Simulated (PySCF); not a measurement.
**singlet [SnH3]+: levels of theory compared**

We compute a comparison of 6 runs (B2PLYP/SBKJC, r2SCAN/SBKJC, wB97X-V/SBKJC, BCCD(T)/SBKJC, QCISD(T)/SBKJC, CCSD(T)/SBKJC) of singlet [SnH3]+. 

Program for the calculation: PySCF 2.14.0.

6 further runs of the same task are left out: 6 set aside as unsound or not needed.

### 1 The system as given

[SnH3]+: 4 atoms, total charge +1, spin state singlet. SMILES of the parent species: `[SnH3]`. The coordinates come from a PBE0-D4/def2-TZVP relaxation. That shape belongs to the parent species and isn't relaxed for this state.

Bond lengths: Sn1–H2 1.715 Å, Sn1–H3 1.715 Å, Sn1–H4 1.715 Å. Angles: H2–Sn1–H3 109.6°, H2–Sn1–H4 109.6°, H3–Sn1–H4 109.6°.

### 2 A single-point energy at B2PLYP/SBKJC (core potential) (run 1)

calc.py

```python
from pyscf import gto, dft, mp

mol = gto.M(
    atom=[
    ('Sn', (0.280200, -0.211600, -0.271700)),
    ('H', (1.055200, 0.011000, 1.241700)),
    ('H', (-1.125000, -1.172200, -0.064000)),
    ('H', (-0.154900, 1.312500, -0.926300)),
],
    ecp={'Sn': 'sbkjc'},
    max_memory=1860,
    verbose=3,
    spin=0,
    charge=1,
    basis='sbkjc',
)

mf = dft.RKS(mol)
mf.xc = '0.53*HF + 0.47*B88, 0.73*LYP'
mf.grids.level = 5
mf.conv_tol = 1e-10
mf.kernel()
if not mf.converged:
    mf = mf.newton().run(mf.mo_coeff, mf.mo_occ)

pt = mp.MP2(mf).run()
energy = mf.e_tot + 0.27 * pt.e_corr
print('PT2 part  %.8f' % (0.27 * pt.e_corr))
print('Final energy', energy)
```

On the command line:

```console
$ OMP_NUM_THREADS=1 python calc.py
```

Log:

```text
converged SCF energy = -4.74836582269172
E(RMP2) = -4.80753575653421  E_corr = -0.0591699338424922
E(SCS-RMP2) = -4.81798392668665  E_corr = -0.0696181039949341
PT2 part  -0.01597588
Final energy -4.764341704829192
```

Wall time 1.3 s (1 thread of Arm Neoverse V2, shared host); peak memory 0.16 GiB.

### 3 A single-point energy at r2SCAN/SBKJC (core potential) (run 2)

start.xyz

```xyz
4
H3Sn
Sn     0.280200    -0.211600    -0.271700
H      1.055200     0.011000     1.241700
H     -1.125000    -1.172200    -0.064000
H     -0.154900     1.312500    -0.926300
```

run.py

```python
from pyscf import gto, dft

mol = gto.Mole()
mol.atom = 'start.xyz'
mol.max_memory = 1860
mol.verbose = 3
mol.basis = 'sbkjc'
mol.charge = 1
mol.ecp = {'Sn': 'sbkjc'}
mol.build()

calc0 = dft.RKS(mol)
calc0.xc = 'r2scan'
calc0.conv_tol = 1e-10
calc0.grids.level = 5
calc0.kernel()
if not calc0.converged:
    calc0 = calc0.newton().run(calc0.mo_coeff, calc0.mo_occ)

energy = calc0.e_tot
print('E = %.10f Eh' % energy)
```

On the command line:

```console
$ OMP_NUM_THREADS=1 python run.py
```

Log:

```text
converged SCF energy = -4.8106183911872
E = -4.8106183912 Eh
```

It took 1.6 s on 1 thread of Arm Neoverse V2, shared host; peak memory 0.17 GiB.

Run 3 isn't shown in full; the table further down has it.

### 4 A single-point energy at BCCD(T)/SBKJC (core potential) (run 4)

mol.xyz

```xyz
4
H3Sn
Sn     0.280200    -0.211600    -0.271700
H      1.055200     0.011000     1.241700
H     -1.125000    -1.172200    -0.064000
H     -0.154900     1.312500    -0.926300
```

calc.py

```python
from pyscf import gto, cc
from pyscf.cc.bccd import bccd_kernel_

system = gto.Mole()
system.atom = 'mol.xyz'
system.charge = 1
system.basis = 'sbkjc'
system.verbose = 3
system.max_memory = 1860
system.ecp = {'Sn': 'sbkjc'}
system.spin = 0
system.build()

hf = system.RHF()
hf.conv_tol = 1e-10
hf.kernel()
if not hf.converged:
    hf = hf.newton().run(hf.mo_coeff, hf.mo_occ)

mycc = cc.CCSD(hf).run()
mycc = bccd_kernel_(mycc, diis=True)
e_t = mycc.ccsd_t()
etot = mycc.e_tot + e_t
print('E(%s) = %.9f' % ('BCCD(T)', etot))
```

On the command line:

```console
$ OMP_NUM_THREADS=1 python calc.py
```

Log:

```text
converged SCF energy = -4.65032658239648
E(CCSD) = -4.71631914830005  E_corr = -0.06599256590356649
BCCD loop starts.

******** <class 'pyscf.cc.ccsd.CCSD'> ********
CC2 = 0
CCSD nocc = 3, nmo = 14
max_cycle = 50
direct = 0
conv_tol = 1e-07
conv_tol_normt = 1e-05
diis_space = 6
diis_start_cycle = 0
diis_start_energy_diff = 1e+09
Init E_corr(CCSD) = -0.0659240964251101
cycle = 1  E_corr(CCSD) = -0.067889260172448  dE = -0.00196516375  norm(t1,t2) = 0.0231338
cycle = 2  E_corr(CCSD) = -0.0675969240817194  dE = 0.000292336091  norm(t1,t2) = 0.00513632
cycle = 3  E_corr(CCSD) = -0.0673370803539093  dE = 0.000259843728  norm(t1,t2) = 0.00204388
cycle = 4  E_corr(CCSD) = -0.0672653658121162  dE = 7.17145418e-05  norm(t1,t2) = 0.00047389
cycle = 5  E_corr(CCSD) = -0.0672604003347509  dE = 4.96547737e-06  norm(t1,t2) = 0.000133618
cycle = 6  E_corr(CCSD) = -0.0672639436157983  dE = -3.54328105e-06  norm(t1,t2) = 4.22791e-05
cycle = 7  E_corr(CCSD) = -0.067264849466996  dE = -9.05851198e-07  norm(t1,t2) = 9.66275e-06
cycle = 8  E_corr(CCSD) = -0.06726488603166  dE = -3.6564664e-08  norm(t1,t2) = 1.80774e-06
CCSD converged
E(CCSD) = -4.716242342918183  E_corr = -0.06726488603166003
BCC iter:    0  E:      -4.716242342918  dE:    7.681e-05  |t1|:    1.947e-03

******** <class 'pyscf.cc.ccsd.CCSD'> ********
CC2 = 0
CCSD nocc = 3, nmo = 14
max_cycle = 50
direct = 0
conv_tol = 1e-07
conv_tol_normt = 1e-05
diis_space = 6
diis_start_cycle = 0
diis_start_energy_diff = 1e+09
Init E_corr(CCSD) = -0.0672330929560244
cycle = 1  E_corr(CCSD) = -0.0672027898967263  dE = 3.03030593e-05  norm(t1,t2) = 0.0016355
cycle = 2  E_corr(CCSD) = -0.0672008543730952  dE = 1.93552363e-06  norm(t1,t2) = 0.000344235
cycle = 3  E_corr(CCSD) = -0.0672053787675578  dE = -4.52439446e-06  norm(t1,t2) = 0.000122277
cycle = 4  E_corr(CCSD) = -0.0672082509197305  dE = -2.87215217e-06  norm(t1,t2) = 2.18304e-05
cycle = 5  E_corr(CCSD) = -0.0672088032537085  dE = -5.52333978e-07  norm(t1,t2) = 3.67561e-06
cycle = 6  E_corr(CCSD) = -0.0672088336999462  dE = -3.04462378e-08  norm(t1,t2) = 8.00074e-07
CCSD converged
E(CCSD) = -4.716247860964584  E_corr = -0.06720883369994624
BCC iter:    1  E:      -4.716247860965  dE:   -5.518e-06  |t1|:    1.759e-04

******** <class 'pyscf.cc.ccsd.CCSD'> ********
CC2 = 0
CCSD nocc = 3, nmo = 14
max_cycle = 50
direct = 0
conv_tol = 1e-07
conv_tol_normt = 1e-05
diis_space = 6
diis_start_cycle = 0
diis_start_energy_diff = 1e+09
Init E_corr(CCSD) = -0.0672094484388794
cycle = 1  E_corr(CCSD) = -0.0672094515641201  dE = -3.12524072e-09  norm(t1,t2) = 0.000141847
cycle = 2  E_corr(CCSD) = -0.0672098967719303  dE = -4.4520781e-07  norm(t1,t2) = 2.87432e-05
cycle = 3  E_corr(CCSD) = -0.067210007120003  dE = -1.10348073e-07  norm(t1,t2) = 9.8487e-06
cycle = 4  E_corr(CCSD) = -0.067209846150037  dE = 1.60969966e-07  norm(t1,t2) = 1.65461e-06
cycle = 5  E_corr(CCSD) = -0.0672097835973086  dE = 6.25527284e-08  norm(t1,t2) = 3.81298e-07
CCSD converged
E(CCSD) = -4.71624746377366  E_corr = -0.06720978359730861
BCC iter:    2  E:      -4.716247463774  dE:    3.972e-07  |t1|:    5.640e-06
CCSD(T) correction = -0.000898167198952343
E(BCCD(T)) = -4.717145631
```

Run time: 0.93 s. Hardware: 1 thread of Arm Neoverse V2, shared host; peak memory 0.12 GiB.

Run 5 isn't shown in full; the table further down has it.

### 5 The energy at CCSD(T)/SBKJC (core potential) (run 6)

job.py

```python
from pyscf import gto, scf, cc

molecule = gto.Mole()
molecule.atom = [
    ('Sn', (0.280200, -0.211600, -0.271700)),
    ('H', (1.055200, 0.011000, 1.241700)),
    ('H', (-1.125000, -1.172200, -0.064000)),
    ('H', (-0.154900, 1.312500, -0.926300)),
]
molecule.ecp = {'Sn': 'sbkjc'}
molecule.charge = 1
molecule.max_memory = 1860
molecule.verbose = 3
molecule.basis = 'sbkjc'
molecule.build()

mf = scf.RHF(molecule)
mf.conv_tol = 1e-10
mf.kernel()
if not mf.converged:
    mf = mf.newton().run(mf.mo_coeff, mf.mo_occ)

mycc = cc.CCSD(mf)
mycc.kernel()
e_t = mycc.ccsd_t()
energy = mycc.e_tot + e_t
print('Final energy', energy)
```

On the command line:

```console
$ OMP_NUM_THREADS=1 python job.py
```

Log:

```text
converged SCF energy = -4.65032658239648
E(CCSD) = -4.71631914830005  E_corr = -0.06599256590356649
CCSD(T) correction = -0.000830947382383214
Final energy -4.717150095682433
```

It took 0.6 s on 1 thread of Arm Neoverse V2, shared host; peak memory 0.12 GiB.

### 6 All runs side by side

```csv
run,level,frozen core orbitals,nlc grid,energy (Eh),HOMO energy (eV),LUMO energy (eV),HOMO–LUMO gap (eV),wall time
1,B2PLYP/SBKJC (core potential),0,–,-4.764342,-16.99,-9.57,7.42,1.3 s
2,r2SCAN/SBKJC (core potential),–,–,-4.810618,-15.15,-11.38,3.77,1.6 s
3,wB97X-V/SBKJC (core potential),–,1,-4.802889,-18.31,-8.63,9.68,7.8 s
4,BCCD(T)/SBKJC (core potential),0,–,-4.717146,–,–,–,0.93 s
5,QCISD(T)/SBKJC (core potential),0,–,-4.717193,-18.65,-7.68,10.97,0.74 s
6,CCSD(T)/SBKJC (core potential),0,–,-4.717150,-18.65,-7.68,10.97,0.6 s
```

### 7 What came out

| quantity | value |
| --- | --- |
| run 6: total energy | -4.71715 Eh |
| run 6: HOMO energy (Hartree–Fock orbitals) | -18.65 eV |
| run 6: LUMO energy (Hartree–Fock orbitals) | -7.68 eV |
| run 6: HOMO–LUMO gap (Hartree–Fock orbitals) | 10.97 eV |
| run 6: correlation energy | -66.8 mEh |
| run 6: (T) correction | -0.83 mEh |
| run 6: T1 diagnostic | 0.012 |

In words: Over runs 1, 2, 3 the HOMO–LUMO gap runs from 3.77 eV (r2SCAN/SBKJC) to 9.68 eV (wB97X-V/SBKJC). Totals of different functionals can't be ranked against each other. All runs together took 13 s, the longest 7.8 s.
